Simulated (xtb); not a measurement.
# GFN1-xTB run of C2H6O2Se (SMILES CC[SeH](=O)=O)

What is the energy change on altering one bond length of C2H6O2Se at GFN1-xTB? 

The results are computed with xtb 6.7.1.

9 further runs of the same task are left out: 9 set aside as unsound or not needed.

## (1) The system as given

The species is C2H6O2Se (11 atoms), meant as a singlet with charge 0. As SMILES, `CC[SeH](=O)=O`. Geometry: a GFN2-xTB relaxation, a rough one for these elements and not checked as a minimum. This is one conformer, not always the lowest.

Bond lengths: C1–C2 1.513 Å, C2–Se3 1.937 Å, Se3–O4 1.570 Å, Se3–O5 1.570 Å, C1–H6 1.088 Å, C1–H7 1.089 Å, C1–H8 1.089 Å, C2–H9 1.090 Å, C2–H10 1.096 Å, Se3–H11 1.488 Å. Some angles: C1–C2–Se3 109.4°, C2–Se3–O4 110.5°, C2–Se3–O5 112.1°, O4–Se3–O5 114.2°, C1–C2–H9 113.5°, C1–C2–H10 112.5°, Se3–C2–H9 107.7°, Se3–C2–H10 104.0°, C2–C1–H6 110.5°, C2–C1–H7 110.8°.

## (2) Energy and forces at GFN1-xTB

detailed.inp

```
$chrg 0
$spin 0
$end
```

start.xyz

```xyz
11
start
C      0.06851000    -0.44989000     1.32098000
C      0.22543000     0.66887000     0.31451000
Se    -0.22665000     0.01215000    -1.45098000
O     -1.65115000    -0.64857000    -1.44392000
O     -0.03027000     1.10837000    -2.55794000
H      0.21677000    -0.07657000     2.33190000
H      0.79169000    -1.24202000     1.13380000
H     -0.93210000    -0.87270000     1.24556000
H      1.23616000     1.07438000     0.26928000
H     -0.48538000     1.48586000     0.48257000
H      0.78699000    -1.05989000    -1.64578000
```

Started as:

```
$ xtb -I detailed.inp --gfn1 --grad --parallel 1 -- start.xyz > out.txt 2> xtb.err
```

What it wrote:

```text
* xtb version 6.7.1
[...]
[WARNING] Please study the warnings concerning your input carefully
-1- prog_main_parseArguments: The use of '--gfn1' is discouraged, please use '--gfn 1' next time
########################################################################
[...]
          :  # basis functions                  38          :
[...]
          :  # electrons                        32          :
[...]
          :  Hamiltonian                  GFN1-xTB          :
[...]
          :  net charge                          0          :
          :  unpaired electrons                  0          :
[...]
   *** convergence criteria satisfied after 12 iterations ***
[...]
         ::                     SUMMARY                     ::
         :::::::::::::::::::::::::::::::::::::::::::::::::::::
         :: total energy             -20.083194702599 Eh    ::
         :: gradient norm              0.024653485057 Eh/a0 ::
         :: HOMO-LUMO gap              5.786099845612 eV    ::
         ::.................................................::
         :: SCC energy               -20.218063440668 Eh    ::
         :: -> electrostatic           0.099987220360 Eh    ::
         :: repulsion energy           0.138686680627 Eh    ::
         :: dispersion energy         -0.003817942559 Eh    ::
         :: halogen bond corr.         0.000000000000 Eh    ::
         :: add. restraining           0.000000000000 Eh    ::
         :: total charge               0.000000000000 e     ::
         :::::::::::::::::::::::::::::::::::::::::::::::::::::
[...]
        16        2.0000           -0.4879557             -13.2780 (HOMO)
        17                         -0.2753205              -7.4919 (LUMO)
[...]
     #   Z sym  total        # sym  WBO       # sym  WBO       # sym  WBO
 ---------------------------------------------------------------------------
     1   6 C    3.992 --     2 C    1.034     7 H    0.987     8 H    0.984
                             6 H    0.973
     2   6 C    3.961 --     1 C    1.034     9 H    0.980    10 H    0.978
                             3 Se   0.673     4 O    0.117     5 O    0.117
     3  34 Se   4.745 --     5 O    1.667     4 O    1.665    11 H    0.735
                             2 C    0.673
     4   8 O    2.059 --     3 Se   1.665     5 O    0.168     2 C    0.117
     5   8 O    2.063 --     3 Se   1.667     4 O    0.168     2 C    0.117
     6   1 H    1.003 --     1 C    0.973
     7   1 H    1.001 --     1 C    0.987
     8   1 H    1.001 --     1 C    0.984
     9   1 H    1.001 --     2 C    0.980
    10   1 H    0.997 --     2 C    0.978
[...]
          | TOTAL ENERGY              -20.083194702599 Eh   |
          | GRADIENT NORM               0.024653485057 Eh/α |
          | HOMO-LUMO GAP               5.786099845612 eV   |
           -------------------------------------------------
[...]
```

Standard error:

```text
normal termination of xtb
```

Wall time 0.03 s (1 thread of Intel Xeon Platinum 8488C (Sapphire Rapids), shared host).

## (3) The distorted shape, same level

in.coord

```
$coord angs
     0.0095960    -0.7787560     1.6530680  C
     0.1665160     0.3400040     0.6465980  C
    -0.2855640    -0.3167160    -1.1188920  Se
    -1.7100640    -0.9774360    -1.1118320  O
    -0.0302700     1.1083700    -2.5579400  O
     0.1578560    -0.4054360     2.6639880  H
     0.7327760    -1.5708860     1.4658880  H
    -0.9910140    -1.2015660     1.5776480  H
     1.1772460     0.7455140     0.6013680  H
    -0.5442940     1.1569940     0.8146580  H
     0.7280760    -1.3887560    -1.3136920  H
$end
```

Started as:

```
$ xtb in.coord --json --chrg 0 --grad --gfn 1 > out.txt 2> xtb.err
```

What it wrote:

```text
* xtb version 6.7.1
[...]
          :  # basis functions                  38          :
[...]
          :  # electrons                        32          :
[...]
          :  Hamiltonian                  GFN1-xTB          :
[...]
          :  net charge                          0          :
          :  unpaired electrons                  0          :
[...]
   *** convergence criteria satisfied after 12 iterations ***
[...]
         ::                     SUMMARY                     ::
         :::::::::::::::::::::::::::::::::::::::::::::::::::::
         :: total energy             -19.995574391805 Eh    ::
         :: gradient norm              0.175254040391 Eh/a0 ::
         :: HOMO-LUMO gap              2.265833700542 eV    ::
         ::.................................................::
         :: SCC energy               -20.114653979349 Eh    ::
         :: -> electrostatic           0.123054175159 Eh    ::
         :: repulsion energy           0.122835019612 Eh    ::
         :: dispersion energy         -0.003755432067 Eh    ::
         :: halogen bond corr.         0.000000000000 Eh    ::
         :: add. restraining           0.000000000000 Eh    ::
         :: total charge               0.000000000000 e     ::
         :::::::::::::::::::::::::::::::::::::::::::::::::::::
[...]
        16        2.0000           -0.4585790             -12.4786 (HOMO)
        17                         -0.3753111             -10.2127 (LUMO)
[...]
     #   Z sym  total        # sym  WBO       # sym  WBO       # sym  WBO
 ---------------------------------------------------------------------------
     1   6 C    3.990 --     2 C    1.032     7 H    0.986     8 H    0.982
                             6 H    0.963
     2   6 C    3.940 --     1 C    1.032     9 H    0.978    10 H    0.976
                             3 Se   0.679     5 O    0.114     4 O    0.106
     3  34 Se   4.292 --     4 O    1.708     5 O    1.133    11 H    0.766
                             2 C    0.679
     4   8 O    2.097 --     3 Se   1.708     5 O    0.182     2 C    0.106
     5   8 O    1.526 --     3 Se   1.133     4 O    0.182     2 C    0.114
     6   1 H    0.988 --     1 C    0.963
     7   1 H    1.001 --     1 C    0.986
     8   1 H    1.000 --     1 C    0.982
     9   1 H    1.001 --     2 C    0.978
    10   1 H    0.997 --     2 C    0.976
[...]
          | TOTAL ENERGY              -19.995574391805 Eh   |
          | GRADIENT NORM               0.175254040391 Eh/α |
          | HOMO-LUMO GAP               2.265833700542 eV   |
           -------------------------------------------------
[...]
```

Standard error:

```text
normal termination of xtb
```

Run time: 0.03 s. Hardware: 1 thread of Intel Xeon Platinum 8488C (Sapphire Rapids), shared host.

## (4) What came out

Level: GFN1-xTB.

| quantity | value |
| --- | --- |
| first shape: total energy | -20.08319 Eh |
| first shape: dipole moment | 6.73 D |
| first shape: HOMO energy | -13.28 eV |
| first shape: LUMO energy | -7.49 eV |
| first shape: HOMO–LUMO gap | 5.79 eV |
| first shape: dispersion energy | -10.02 kJ/mol |
| first shape: largest force on an atom | 0.740 eV/Å |
| distorted shape: total energy | -19.99557 Eh |
| distorted shape: dipole moment | 8.76 D |
| distorted shape: HOMO energy | -12.48 eV |
| distorted shape: LUMO energy | -10.21 eV |
| distorted shape: HOMO–LUMO gap | 2.27 eV |
| distorted shape: dispersion energy | -9.86 kJ/mol |
| distorted shape: largest force on an atom | 6.330 eV/Å |
| energy change with the Se3–O5 bond stretched from 1.570 to 2.041 Å | 2.384 eV |

What this shows: With the Se3–O5 bond stretched from 1.570 to 2.041 Å the energy rises by 2.38 eV (230 kJ/mol). The first shape isn't relaxed at this level, so the change isn't measured from a minimum. The largest force (first shape) is 0.74 eV/Å: the shape isn't a stationary point for this species at this level. Mulliken charges (first shape) run from -0.43 on O4 to +0.55 on Se3. Mulliken charges (distorted shape) run from -0.52 on O5 to +0.52 on Se3.
